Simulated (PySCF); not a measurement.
# C2H7AsBP: electronic excitations at several levels of theory, part 2 of 2

PySCF 2.14.0. Atoms count from 0.

### 9 Excited states and response: LC-wPBE/def2-SVPD

The job: settings as JSON, then the geometry in Å.

```
{"job": {"kind": "uv", "xc": "LC-wPBE", "basis": "def2-SVPD", "ip": true}, "charge": 0, "multiplicity": 1}
C     -0.910793     2.372666    -0.303971
C     -1.242991     1.344517     0.263692
B     -1.650448     0.061896     0.949052
P     -1.029634    -1.608117     0.339379
As     2.412758    -0.234948     0.027428
H     -0.622799     3.285951    -0.793652
H     -2.271031     0.092502     1.984509
H     -1.122223    -1.482588    -1.071929
H     -2.156044    -2.439120     0.578652
H      1.502181    -0.117999    -1.188783
H      3.603008     0.332009    -0.745570
H      2.798329    -1.667820    -0.322543
```

Level: TDDFT LC-wPBE/def2-SVPD, vertical, gas phase, core orbitals frozen in the response.

What it wrote:

```text
coarse grid: 46592 points
cycle   1  E = -2681.4199558580  dE = -6.815e-01  |g| = 3.602e-01  |ddm| = 6.966e+00
cycle   2  E = -2681.4496184630  dE = -2.966e-02  |g| = 2.357e-01  |ddm| = 1.140e+00
cycle   3  E = -2681.4580241838  dE = -8.406e-03  |g| = 6.364e-02  |ddm| = 4.920e-01
cycle   4  E = -2681.4589961663  dE = -9.720e-04  |g| = 3.475e-02  |ddm| = 2.795e-01
cycle   5  E = -2681.4593321721  dE = -3.360e-04  |g| = 6.727e-03  |ddm| = 7.697e-02
cycle   6  E = -2681.4593494971  dE = -1.733e-05  |g| = 2.173e-03  |ddm| = 1.893e-02
cycle   7  E = -2681.4593523588  dE = -2.862e-06  |g| = 7.081e-04  |ddm| = 7.076e-03
final grid: 96232 points
cycle   8  E = -2681.4592959396  dE = -4.365e-07  |g| = 3.830e-04  |ddm| = 3.507e-03
cycle   9  E = -2681.4592960496  dE = -1.099e-07  |g| = 3.197e-04  |ddm| = 1.280e-03
cycle  10  E = -2681.4592960837  dE = -3.415e-08  |g| = 1.260e-04  |ddm| = 4.796e-04
cycle  11  E = -2681.4592961179  dE = -3.419e-08  |g| = 7.451e-05  |ddm| = 4.046e-04
cycle  12  E = -2681.4592961397  dE = -2.183e-08  |g| = 1.480e-05  |ddm| = 2.275e-04
cycle  13  E = -2681.4592961399  dE = -2.165e-10  |g| = 7.540e-06  |ddm| = 4.316e-05
converged SCF energy = -2681.4592961399

Static polarisability (au): isotropic 98.950, principal 79.039 98.240 119.571

Singlet excitations
state   eV       nm        f      main configurations
  1   4.0530    305.9   0.01496   H->L 0.45, H-2->L 0.37, H-1->L 0.12
  2   5.1053    242.9   0.13079   H-2->L 0.52, H->L 0.33
  3   5.7942    214.0   0.01582   H-3->L 0.62
  4   6.3591    195.0   0.00328   H-1->L 0.47, H-6->L 0.27, H->L 0.12
  5   6.7320    184.2   0.00591   H-6->L 0.30, H-1->L 0.28, H-3->L 0.10
  6   6.8003    182.3   0.05189   H->L+2 0.32, H->L+4 0.10, H-6->L 0.10
  7   7.0170    176.7   0.02210   H->L+5 0.12, H-3->L+2 0.11, H-3->L+5 0.10
  8   7.1610    173.1   0.01529   H->L+1 0.31, H-1->L+3 0.11, H-7->L 0.09
  9   7.2002    172.2   0.04871   H-7->L 0.58, H-8->L 0.08
 10   7.2284    171.5   0.11180   H-1->L+2 0.36, H-1->L+3 0.15

Triplet excitations (Tamm-Dancoff, eV): 3.3751 3.9625 4.3822 5.3055
Vertical ionisation energy (delta-SCF) = 9.4757 eV
Vertical electron affinity (delta-SCF) = 0.7451 eV
```

It took 4.1 min on 1 thread of Arm Neoverse V1, shared host; peak memory 0.9 GiB.

This run: HOMO -9.88 eV, LUMO -0.19 eV; lowest singlet 4.05 eV.

### 10 Excited states and response: PBE0/6-31G*

Same as in step 9 but for these lines:

```diff
@@ -1,2 +1,2 @@
-{"job": {"kind": "uv", "xc": "LC-wPBE", "basis": "def2-SVPD", "ip": true}, "charge": 0, "multiplicity": 1}
+{"job": {"kind": "uv", "xc": "PBE0", "basis": "6-31G*"}, "charge": 0, "multiplicity": 1}
 C     -0.910793     2.372666    -0.303971
```

With the program's defaults for keys left out, this is: TDDFT PBE0/6-31G*, vertical, gas phase, core orbitals frozen in the response.

What it wrote:

```text
coarse grid: 46592 points
cycle   1  E = -2681.5091757219  dE = -6.240e-01  |g| = 3.356e-01  |ddm| = 3.197e+00
cycle   2  E = -2681.4986768321  dE =  1.050e-02  |g| = 3.855e-01  |ddm| = 8.069e-01
cycle   3  E = -2681.5343633248  dE = -3.569e-02  |g| = 1.707e-01  |ddm| = 5.227e-01
cycle   4  E = -2681.5419684010  dE = -7.605e-03  |g| = 2.341e-02  |ddm| = 1.510e-01
cycle   5  E = -2681.5421245811  dE = -1.562e-04  |g| = 7.824e-03  |ddm| = 3.461e-02
cycle   6  E = -2681.5421431105  dE = -1.853e-05  |g| = 1.068e-03  |ddm| = 1.128e-02
cycle   7  E = -2681.5421435331  dE = -4.226e-07  |g| = 2.764e-04  |ddm| = 1.947e-03
final grid: 96232 points
cycle   8  E = -2681.5421662711  dE =  6.728e-09  |g| = 3.443e-04  |ddm| = 9.564e-04
cycle   9  E = -2681.5421661933  dE =  7.771e-08  |g| = 6.264e-04  |ddm| = 1.040e-03
cycle  10  E = -2681.5421663048  dE = -1.115e-07  |g| = 1.317e-04  |ddm| = 6.537e-04
cycle  11  E = -2681.5421663098  dE = -5.016e-09  |g| = 6.226e-06  |ddm| = 1.327e-04
cycle  12  E = -2681.5421663098  dE = -1.637e-11  |g| = 2.225e-06  |ddm| = 1.164e-05
converged SCF energy = -2681.5421663098

Static polarisability (au): isotropic 81.593, principal 57.555 77.074 110.152

Singlet excitations
state   eV       nm        f      main configurations
  1   3.8079    325.6   0.01877   H->L 0.64, H-2->L 0.28
  2   4.5629    271.7   0.01347   H-1->L 0.74, H->L 0.19
  3   4.7996    258.3   0.12208   H-2->L 0.61, H-1->L 0.20, H->L 0.14
  4   5.5976    221.5   0.02616   H-3->L 0.81
  5   6.3967    193.8   0.00616   H-4->L 0.47, H-6->L 0.39
  6   6.5804    188.4   0.05456   H->L+1 0.86
  7   6.9322    178.9   0.00060   H-7->L 0.49, H-6->L 0.22, H-4->L 0.16
  8   7.0287    176.4   0.06715   H-1->L+1 0.23, H->L+3 0.21, H-2->L+1 0.12
  9   7.1585    173.2   0.01053   H-1->L+1 0.59, H->L+3 0.13
 10   7.1943    172.3   0.00058   H-6->L 0.28, H-5->L 0.23, H-7->L 0.19

Triplet excitations (Tamm-Dancoff, eV): 3.1280 3.7675 4.1103 4.6616
```

Wall time 13 s (1 thread of Arm Neoverse V1, shared host); peak memory 0.53 GiB.

This run: HOMO -7.16 eV, LUMO -2.04 eV; lowest singlet 3.81 eV.

### 11 Ultraviolet spectrum: PBE0/def2-SVP

Same as in step 10 but for these lines:

```diff
@@ -1,2 +1,2 @@
-{"job": {"kind": "uv", "xc": "PBE0", "basis": "6-31G*"}, "charge": 0, "multiplicity": 1}
+{"job": {"kind": "uv", "xc": "PBE0", "basis": "def2-SVP"}, "charge": 0, "multiplicity": 1}
 C     -0.910793     2.372666    -0.303971
```

Method: TDDFT PBE0/def2-SVP, vertical, gas phase, core orbitals frozen in the response.

What it wrote:

```text
coarse grid: 46592 points
cycle   1  E = -2681.3767549376  dE = -6.800e-01  |g| = 3.120e-01  |ddm| = 3.440e+00
cycle   2  E = -2681.3638268672  dE =  1.293e-02  |g| = 3.740e-01  |ddm| = 8.386e-01
cycle   3  E = -2681.3970672430  dE = -3.324e-02  |g| = 1.600e-01  |ddm| = 4.530e-01
cycle   4  E = -2681.4037232083  dE = -6.656e-03  |g| = 2.386e-02  |ddm| = 1.349e-01
cycle   5  E = -2681.4038901360  dE = -1.669e-04  |g| = 7.597e-03  |ddm| = 3.798e-02
cycle   6  E = -2681.4039086253  dE = -1.849e-05  |g| = 1.171e-03  |ddm| = 1.258e-02
cycle   7  E = -2681.4039091159  dE = -4.906e-07  |g| = 3.215e-04  |ddm| = 2.290e-03
final grid: 96232 points
cycle   8  E = -2681.4039102514  dE =  1.832e-08  |g| = 4.221e-04  |ddm| = 1.135e-03
cycle   9  E = -2681.4039101451  dE =  1.064e-07  |g| = 7.283e-04  |ddm| = 1.297e-03
cycle  10  E = -2681.4039103070  dE = -1.620e-07  |g| = 1.703e-04  |ddm| = 7.513e-04
cycle  11  E = -2681.4039103153  dE = -8.227e-09  |g| = 7.033e-06  |ddm| = 1.645e-04
cycle  12  E = -2681.4039103153  dE = -2.638e-11  |g| = 2.208e-06  |ddm| = 1.247e-05
converged SCF energy = -2681.4039103153

Static polarisability (au): isotropic 86.213, principal 61.983 82.996 113.660

Singlet excitations
state   eV       nm        f      main configurations
  1   3.7915    327.0   0.02060   H->L 0.61, H-2->L 0.28, H-1->L 0.09
  2   4.4040    281.5   0.00512   H-1->L 0.74, H->L 0.22
  3   4.7433    261.4   0.12232   H-2->L 0.64, H-1->L 0.16, H->L 0.14
  4   5.5736    222.4   0.02469   H-3->L 0.80
  5   6.2988    196.8   0.00775   H-6->L 0.62, H-4->L 0.23
  6   6.4574    192.0   0.06554   H->L+1 0.84
  7   6.7812    182.8   0.00207   H-4->L 0.42, H-7->L 0.36, H-6->L 0.18
  8   6.9103    179.4   0.06879   H-1->L+1 0.63
  9   6.9984    177.2   0.00128   H-5->L 0.39, H-7->L 0.15, H-4->L 0.10
 10   7.0206    176.6   0.00228   H->L+2 0.39, H-5->L 0.23, H-1->L+1 0.10

Triplet excitations (Tamm-Dancoff, eV): 3.0633 3.7838 4.0904 4.5166
```

Wall time 18 s (1 thread of Arm Neoverse V1, shared host); peak memory 0.59 GiB.

Key values: HOMO -7.26 eV, LUMO -2.24 eV; lowest singlet 3.79 eV.

### 12 Excited states and response: PBE0/def2-TZVP

Same as in step 11 but for these lines:

```diff
@@ -1,2 +1,2 @@
-{"job": {"kind": "uv", "xc": "PBE0", "basis": "def2-SVP"}, "charge": 0, "multiplicity": 1}
+{"job": {"kind": "uv", "xc": "PBE0", "basis": "def2-TZVP"}, "charge": 0, "multiplicity": 1}
 C     -0.910793     2.372666    -0.303971
```

With the program's defaults for keys left out, this is: TDDFT PBE0/def2-TZVP, vertical, gas phase, core orbitals frozen in the response.

What it wrote:

```text
coarse grid: 46592 points
cycle   1  E = -2681.8716815004  dE = -6.344e-01  |g| = 4.770e-01  |ddm| = 3.254e+00
cycle   2  E = -2681.8560201385  dE =  1.566e-02  |g| = 5.010e-01  |ddm| = 6.808e-01
cycle   3  E = -2681.8981613544  dE = -4.214e-02  |g| = 2.057e-01  |ddm| = 4.031e-01
cycle   4  E = -2681.9088008320  dE = -1.064e-02  |g| = 3.375e-02  |ddm| = 1.216e-01
cycle   5  E = -2681.9090763476  dE = -2.755e-04  |g| = 1.055e-02  |ddm| = 3.517e-02
cycle   6  E = -2681.9091135200  dE = -3.717e-05  |g| = 2.369e-03  |ddm| = 1.283e-02
cycle   7  E = -2681.9091148508  dE = -1.331e-06  |g| = 4.523e-04  |ddm| = 2.640e-03
final grid: 96232 points
cycle   8  E = -2681.9091590053  dE =  5.748e-08  |g| = 6.924e-04  |ddm| = 4.024e-03
cycle   9  E = -2681.9091586048  dE =  4.004e-07  |g| = 1.396e-03  |ddm| = 1.418e-03
cycle  10  E = -2681.9091591351  dE = -5.303e-07  |g| = 2.237e-04  |ddm| = 8.661e-04
cycle  11  E = -2681.9091591484  dE = -1.327e-08  |g| = 1.275e-05  |ddm| = 1.739e-04
cycle  12  E = -2681.9091591484  dE = -5.639e-11  |g| = 4.841e-06  |ddm| = 1.912e-05
converged SCF energy = -2681.9091591484

Static polarisability (au): isotropic 98.089, principal 74.356 96.567 123.345

Singlet excitations
state   eV       nm        f      main configurations
  1   3.7479    330.8   0.02047   H->L 0.65, H-2->L 0.25
  2   4.3932    282.2   0.00602   H-1->L 0.75, H->L 0.20
  3   4.6900    264.4   0.11179   H-2->L 0.65, H-1->L 0.16, H->L 0.13
  4   5.5016    225.4   0.02391   H-3->L 0.80
  5   6.2360    198.8   0.00831   H-6->L 0.33, H->L+1 0.33, H-4->L 0.15
  6   6.2659    197.9   0.05873   H->L+1 0.52, H-6->L 0.26, H-4->L 0.12
  7   6.7042    184.9   0.05112   H-1->L+1 0.45, H->L+2 0.31
  8   6.7227    184.4   0.01597   H->L+2 0.37, H-7->L 0.14, H-4->L 0.12
  9   6.7385    184.0   0.02187   H-4->L 0.24, H-1->L+1 0.22, H-7->L 0.20
 10   6.8826    180.1   0.01084   H->L+3 0.39, H-1->L+1 0.16, H-4->L 0.10

Triplet excitations (Tamm-Dancoff, eV): 3.0211 3.7619 4.0679 4.5014
```

Wall time 45 s (1 thread of Arm Neoverse V1, shared host); peak memory 0.91 GiB.

In short: HOMO -7.33 eV, LUMO -2.33 eV; lowest singlet 3.75 eV.

### 13 Comparing the runs: electronic excitations

Excitations and ground-state properties, with basis size and wall time:

| run | lowest singlet (eV) | brightest (eV) | f | gap (eV) | α (Å³) | μ (D) | functions | time |
| --- | --- | --- | --- | --- | --- | --- | --- | --- |
| PBE/def2-SVPD | 3.30 | 4.30 | 0.100 | 3.10 | 15.82 | 1.04 | 178 | 3 min |
| B3LYP/def2-SVPD | 3.71 | 4.60 | 0.107 | 4.63 | 15.39 | 1.00 | 178 | 2.9 min |
| PBE0/def2-SVPD | 3.77 | 4.69 | 0.112 | 4.99 | 15.29 | 1.10 | 178 | 3.1 min |
| BHandHLYP/def2-SVPD | 3.96 | 7.04 | 0.119 | 6.93 | 14.87 | 1.09 | 178 | 3.1 min |
| CAM-B3LYP/def2-SVPD | 3.88 | 4.83 | 0.118 | 7.33 | 15.08 | 1.07 | 178 | 3.8 min |
| wB97X-D/def2-SVPD | 3.94 | 4.89 | 0.120 | 8.56 | 15.15 | 1.13 | 178 | 3.5 min |
| LC-wPBE/def2-SVPD | 4.05 | 5.11 | 0.131 | 9.69 | 14.66 | 1.20 | 178 | 4.1 min |
| PBE0/6-31G* | 3.81 | 4.80 | 0.122 | 5.12 | 12.09 | 1.56 | 106 | 13 s |
| PBE0/def2-SVP | 3.79 | 4.74 | 0.122 | 5.03 | 12.78 | 1.35 | 127 | 18 s |
| PBE0/def2-TZVP | 3.75 | 4.69 | 0.112 | 5.00 | 14.54 | 1.11 | 220 | 45 s |

### 14 Results

This closing draws on all 2 parts.

```
                                quantity                        value
                             point group                           C1
    rotational constants (main isotopes)         2.45, 1.00, 0.74 GHz
          lowest singlet (PBE/def2-SVPD)  3.30 eV (375 nm), f = 0.003
brightest single state of those computed  state 3, 4.30 eV, f = 0.100
                          lowest triplet                      2.76 eV
       vertical ionisation energy (ΔSCF)                      9.05 eV
       vertical electron affinity (ΔSCF)                      0.67 eV
             range of the lowest singlet              3.30 to 4.05 eV
```

**Reading.** Single values in the summary come from the first sound run of each kind (PBE/def2-SVPD), which need not be the best level. The start of the PBE0/def2-SVP relaxation was shaken at random by about 0.01 Å, so part of the energy gained, and of the first lengths quoted, undoes that. Over 11 steps the energy fell by 0.284 eV; of the close pairs, B2–As4 changed most, 3.807 to 4.177 Å. The structure rearranged or came apart on optimisation; the results belong to the end geometry, not to the formula as drawn. The first singlet state (HOMO−1→LUMO 0.56, HOMO→LUMO 0.42) lies at 3.30 eV and is weak; of the 10 states computed, the strongest absorption comes from state 3 at 4.30 eV. The lowest triplet lies 0.55 eV below the lowest singlet (triplets in Tamm-Dancoff, singlets in full TDDFT). The lowest singlet moves an electron between orbitals on different atoms, a charge-transfer state, which PBE without long-range exact exchange places too low; its energy and rank are unsure. ΔSCF puts the ionisation energy at 9.05 eV, 2.75 eV above −ε(HOMO). The lowest singlet runs from 3.30 eV (PBE/def2-SVPD) to 4.05 eV (LC-wPBE/def2-SVPD), while the orbital gap spans 3.10 to 9.69 eV. The lowest state need not be the same one in every run. The runs solved for a few states only, so the brightest column depends on that window.
